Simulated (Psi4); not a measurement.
# GeNH4Cl (SMILES [NH2][GeH2][Cl]) at B3LYP/6-31G(d) (spherical functions), part 2 of 2

Psi4 1.11.

### Step 3. The distorted shape

The input, calc.py:

```python
import psi4

psi4.set_memory(1600000000)
psi4.set_num_threads(1)
psi4.core.set_output_file('psi4.out', False)

m = psi4.geometry("""
0 1
N     -2.72700897     0.91934987    -0.60619957
Ge    -0.13279294    -0.04856785     1.42695676
Cl    -0.48314817    -3.93743524     2.71442717
H     -4.44288029     0.94070378     0.23113807
H     -2.85173089    -0.02702497    -2.25970993
H     -0.17172130     1.57962018     3.81557058
H      3.55306306     0.11584021    -0.85151059
units au
symmetry c1
no_reorient
no_com
""")

options = {'basis': '6-31G*', 'reference': 'rks', 'puream': True, 'e_convergence': 1e-09, 'd_convergence': 1e-08, 'scf_type': 'pk', 'dft_radial_points': 99, 'dft_spherical_points': 590}
psi4.set_options(options)

e, wfn = psi4.energy('B3LYP', return_wfn=True)
psi4.oeprop(wfn, 'MULLIKEN_CHARGES', 'LOWDIN_CHARGES', 'MAYER_INDICES', title='B3LYP')
print(f'B3LYP energy: {e:.10f} Eh')
```

On the command line:

```
$ python calc.py
```

psi4.out:

```text
=> Loading Basis Set <=

    Name: 6-31G*
    Role: ORBITAL
    Keyword: BASIS

         ---------------------------------------------------------
                                   SCF
                              RKS Reference
                        1 Threads,   1525 MiB Core
         ---------------------------------------------------------

  ==> Geometry <==

    Molecular point group: c1
    Full point group: C1

    Geometry (in Bohr), charge = 0, multiplicity = 1:

       Center              X                  Y                   Z               Mass
    ------------   -----------------  -----------------  -----------------  -----------------
         N           -2.727008970000     0.919349870000    -0.606199570000    14.003074004430
         GE          -0.132792940000    -0.048567850000     1.426956760000    73.921177761000
         CL          -0.483148170000    -3.937435240000     2.714427170000    34.968852682000
         H           -4.442880290000     0.940703780000     0.231138070000     1.007825032230
         H           -2.851730890000    -0.027024970000    -2.259709930000     1.007825032230
         H           -0.171721300000     1.579620180000     3.815570580000     1.007825032230
         H            3.553063060000     0.115840210000    -0.851510590000     1.007825032230

  Running in c1 symmetry.

  Rotational constants: A =      0.22965  B =      0.06066  C =      0.05804 [cm^-1]
  Rotational constants: A =   6884.66529  B =   1818.48728  C =   1739.86959 [MHz]
  Nuclear repulsion =  270.292811409653211

  Charge       = 0
  Multiplicity = 1
  Electrons    = 60
  Nalpha       = 30
  Nbeta        = 30

  ==> Algorithm <==

  SCF Algorithm Type is PK.
  DIIS enabled.
  MOM disabled.
  Fractional occupation disabled.
  Guess Type is SAD.
  Energy threshold   = 1.00e-09
  Density threshold  = 1.00e-08
  Integral threshold = 1.00e-12

  ==> Primary Basis <==

  Basis Set: 6-31G*
    Blend: 6-31G*
    Number of shells: 34
    Number of basis functions: 72
    Number of Cartesian functions: 77
    Spherical Harmonics?: true
    Max angular momentum: 2

  ==> DFT Potential <==

   => LibXC <=

    Version 7.1.2

   => Composite Functional: B3LYP <=

    B3LYP Hyb-GGA Exchange-Correlation Functional

    Deriv               =              1
    GGA                 =           TRUE
    Meta                =          FALSE

    Exchange Hybrid     =           TRUE
    MP2 Hybrid          =          FALSE

   => Exchange Functionals <=

    0.0800   Slater exchange
    0.7200         Becke 88

   => Exact (HF) Exchange <=

    0.2000               HF

   => Correlation Functionals <=

    0.1900   Vosko, Wilk & Nusair (VWN5_RPA)
    0.8100   Lee, Yang & Parr

   => LibXC Density Thresholds  <==

    XC_HYB_GGA_XC_B3LYP:  1.00E-15

   => Molecular Quadrature <=

    Radial Scheme          =       TREUTLER
    Pruning Scheme         =           NONE
    Nuclear Scheme         =       TREUTLER

    Blocking Scheme        =         OCTREE
    BS radius alpha        =              1
    Pruning alpha          =              1
    Radial Points          =             99
    Spherical Points       =            590
    Total Points           =         389517
    Total Blocks           =           2857
    Max Points             =            256
    Max Functions          =             70
    Weights Tolerance      =       1.00E-15

  ==> Integral Setup <==

  Using in-core PK algorithm.
   Calculation information:
      Number of atoms:                   7
      Number of AO shells:              34
      Number of primitives:            101
      Number of atomic orbitals:        77
      Number of basis functions:        72

      Integral cutoff                 1.00e-12
      Number of threads:                 1

  Performing in-core PK
  Using 6909012 doubles for integral storage.
  We computed 159055 shell quartets total.
  Whereas there are 177310 unique shell quartets.

  ==> DiskJK: Disk-Based J/K Matrices <==

    J tasked:                  Yes
    K tasked:                  Yes
    wK tasked:                  No
    Memory [MiB]:              548
    Schwarz Cutoff:          1E-12

  Cached 100.0% of DFT collocation blocks in 0.582 [GiB].

  Minimum eigenvalue in the overlap matrix is 2.2959153697E-02.
  Reciprocal condition number of the overlap matrix is 5.3212345053E-03.
    Using symmetric orthogonalization.

  ==> Pre-Iterations <==

  SCF Guess: Superposition of Atomic Densities via on-the-fly atomic UHF (no occupation information).

   -------------------------
    Irrep   Nso     Nmo
   -------------------------
     A         72      72
   -------------------------
    Total      72      72
   -------------------------

  ==> Iterations <==

                        Total Energy        Delta E     RMS |[F,P]|

   @RKS iter SAD: -2590.54253418626467   -2.59054e+03   0.00000e+00
   @RKS iter   1: -2592.38988025357685   -1.84735e+00   3.84271e-02 ADIIS/DIIS
   @RKS iter   2: -2589.15370862953523    3.23617e+00   7.31350e-02 ADIIS/DIIS
   @RKS iter   3: -2593.98247289271194   -4.82876e+00   8.37717e-03 ADIIS/DIIS
   @RKS iter   4: -2594.05476623240384   -7.22933e-02   2.35461e-03 ADIIS/DIIS
   @RKS iter   5: -2594.08681468349141   -3.20485e-02   5.01487e-04 ADIIS/DIIS
   @RKS iter   6: -2594.08751353476282   -6.98851e-04   1.67776e-04 ADIIS/DIIS
   @RKS iter   7: -2594.08760705995428   -9.35252e-05   2.74157e-05 DIIS
   @RKS iter   8: -2594.08760902121139   -1.96126e-06   7.24115e-06 DIIS
   @RKS iter   9: -2594.08760916671963   -1.45508e-07   2.53265e-06 DIIS
   @RKS iter  10: -2594.08760918635153   -1.96319e-08   3.41425e-07 DIIS
   @RKS iter  11: -2594.08760918678490   -4.33374e-10   5.18658e-08 DIIS
   @RKS iter  12: -2594.08760918679900   -1.40972e-11   1.02245e-08 DIIS
   @RKS iter  13: -2594.08760918679991   -9.09495e-13   2.23439e-09 DIIS
  Energy and wave function converged.

  ==> Post-Iterations <==

   Electrons on quadrature grid:
      Ntotal   =   60.0000000553 ; deviation = 5.527e-08

    Orbital Energies [Eh]
    ---------------------

    Doubly Occupied:

       1A   -398.786549     2A   -101.513444     3A    -49.860882
       4A    -44.385503     5A    -44.384639     6A    -44.383836
       7A    -14.339469     8A     -9.446480     9A     -7.207330
      10A     -7.200903    11A     -7.200694    12A     -6.292203
      13A     -4.464468    14A     -4.462307    15A     -4.460606
      16A     -1.268154    17A     -1.266752    18A     -1.265121
      19A     -1.263483    20A     -1.262478    21A     -0.870972
      22A     -0.810069    23A     -0.556422    24A     -0.508697
      25A     -0.414123    26A     -0.384198    27A     -0.337775
      28A     -0.318983    29A     -0.283541    30A     -0.279537

    Virtual:

      31A     -0.079248    32A      0.008109    33A      0.017428
      34A      0.085372    35A      0.097172    36A      0.119503
      37A      0.157235    38A      0.184742    39A      0.221817
      40A      0.247358    41A      0.383385    42A      0.406994
      43A      0.427105    44A      0.490291    45A      0.511565
      46A      0.547793    47A      0.571113    48A      0.604927
      49A      0.681576    50A      0.788577    51A      0.829320
      52A      0.861686    53A      0.871296    54A      0.889536
      55A      0.900783    56A      0.918694    57A      0.944059
      58A      0.959613    59A      0.981211    60A      1.076400
      61A      1.211521    62A      1.267206    63A      1.728983
      64A      1.773211    65A      2.066132    66A      2.185170
      67A      2.388603    68A      3.293061    69A      3.305235
      70A      3.337777    71A      3.422130    72A      3.438826

    Final Occupation by Irrep:
              A
    DOCC [    30 ]
    NA   [    30 ]
    NB   [    30 ]

  @RKS Final Energy: -2594.08760918679991

   => Energetics <=

    Nuclear Repulsion Energy =            270.2928114096532113
    One-Electron Energy =               -4144.1046932637582358
    Two-Electron Energy =                1372.8330923073226586
    DFT Exchange-Correlation Energy =     -93.1088196400174155
    Empirical Dispersion Energy =           0.0000000000000000
    VV10 Nonlocal Energy =                  0.0000000000000000
    Total Energy =                      -2594.0876091867999094

Computation Completed

Properties will be evaluated at   0.000000,   0.000000,   0.000000 [a0]

Properties computed using the SCF density matrix

 Multipole Moments:

 ------------------------------------------------------------------------------------
     Multipole            Electronic (a.u.)      Nuclear  (a.u.)        Total (a.u.)
 ------------------------------------------------------------------------------------

 L = 1.  Multiply by 2.5417464519 to convert [e a0] to [Debye]
 Dipole X            :         34.7332525          -35.4652252           -0.7319727
 Dipole Y            :         59.9123046          -59.4459820            0.4663226
 Dipole Z            :        -88.6468783           88.4999694           -0.1469089
 Magnitude           :                                                    0.8802403

 ------------------------------------------------------------------------------------

	total time  =          8 seconds =       0.13 minutes

Properties will be evaluated at   0.000000,   0.000000,   0.000000 [a0]

Properties computed using the B3LYP density matrix

  Mulliken Charges: (a.u.)
   Center  Symbol    Alpha    Beta     Spin     Total
       1     N     3.87614  3.87614  0.00000 -0.75228
       2    GE    15.86822 15.86822  0.00000  0.26355
       3    CL     8.59810  8.59810  0.00000 -0.19620
       4     H     0.32946  0.32946  0.00000  0.34108
       5     H     0.32784  0.32784  0.00000  0.34432
       6     H     0.46592  0.46592  0.00000  0.06815
       7     H     0.53431  0.53431  0.00000 -0.06863

   Total alpha = 30.00000, Total beta = 30.00000, Total charge = -0.00000

  Lowdin Charges: (a.u.)
   Center  Symbol    Alpha    Beta     Spin     Total
       1     N     3.78204  3.78204  0.00000 -0.56407
       2    GE    15.92655 15.92655  0.00000  0.14690
       3    CL     8.56554  8.56554  0.00000 -0.13108
       4     H     0.37095  0.37095  0.00000  0.25811
       5     H     0.37031  0.37031  0.00000  0.25939
       6     H     0.47710  0.47710  0.00000  0.04581
       7     H     0.50753  0.50753  0.00000 -0.01505

  Total alpha = 30.00000, Total beta = 30.00000, Total charge =  0.00000

  Mayer Bond Indices:

  Irrep: 1 Size: 7 x 7

                 1                   2                   3                   4                   5

    1     0.00000000000000     1.16555739795182     0.02869480794346     0.83005759093834     0.83653799758371
    2     1.16555739795182     0.00000000000000     0.96195127071267     0.00846970636741     0.00587690029308
    3     0.02869480794346     0.96195127071267     0.00000000000000     0.00008855029507     0.00012898088052
    4     0.83005759093834     0.00846970636741     0.00008855029507     0.00000000000000    -0.00675400618731
    5     0.83653799758371     0.00587690029308     0.00012898088052    -0.00675400618731     0.00000000000000
    6     0.01411758234737     0.89451318946291     0.02283802348346     0.00003270981279     0.00553303326172
    7     0.02431980015327     0.86250213458310     0.05738073239230     0.01076801427197    -0.00044352180492

                 6                   7

    1     0.01411758234737     0.02431980015327
    2     0.89451318946291     0.86250213458310
    3     0.02283802348346     0.05738073239230
    4     0.00003270981279     0.01076801427197
    5     0.00553303326172    -0.00044352180492
    6     0.00000000000000     0.03715658902498
    7     0.03715658902498     0.00000000000000

  Atomic Valences:

 #  #
 Irrep: 1
      1:    2.899285176917975
      2:    3.898870599371002
      3:    1.071082365707472
      4:    0.842662565498270
      5:    0.840879384026810
      6:    0.974191127393222
      7:    0.991683748620698
```

On the terminal:

```text
B3LYP energy: -2594.0876091868 Eh
```

It took 9 s on 1 thread of Intel Xeon 6975P-C (Granite Rapids), shared host; peak memory 0.89 GiB.

### Step 4. What came out

The summary covers parts 1 to 2.

Level: B3LYP/6-31G* (spherical functions).

| quantity | value |
| --- | --- |
| first shape: total energy | -2594.15797 Eh |
| first shape: dipole moment | 1.92 D |
| first shape: HOMO energy | -7.44 eV |
| first shape: LUMO energy | 0.16 eV |
| first shape: HOMO–LUMO gap | 7.59 eV |
| distorted shape: total energy | -2594.08761 Eh |
| distorted shape: dipole moment | 2.24 D |
| distorted shape: HOMO energy | -7.61 eV |
| distorted shape: LUMO energy | -2.16 eV |
| distorted shape: HOMO–LUMO gap | 5.45 eV |
| energy change with the Ge2–H7 bond stretched from 1.530 to 2.295 Å | 1.915 eV |

With the Ge2–H7 bond stretched from 1.530 to 2.295 Å the energy rises by 1.91 eV (185 kJ/mol). The first shape isn't relaxed at this level, so the change isn't measured from a minimum. Mulliken charges (first shape) run from -0.76 on N1 to +0.34 on H5.
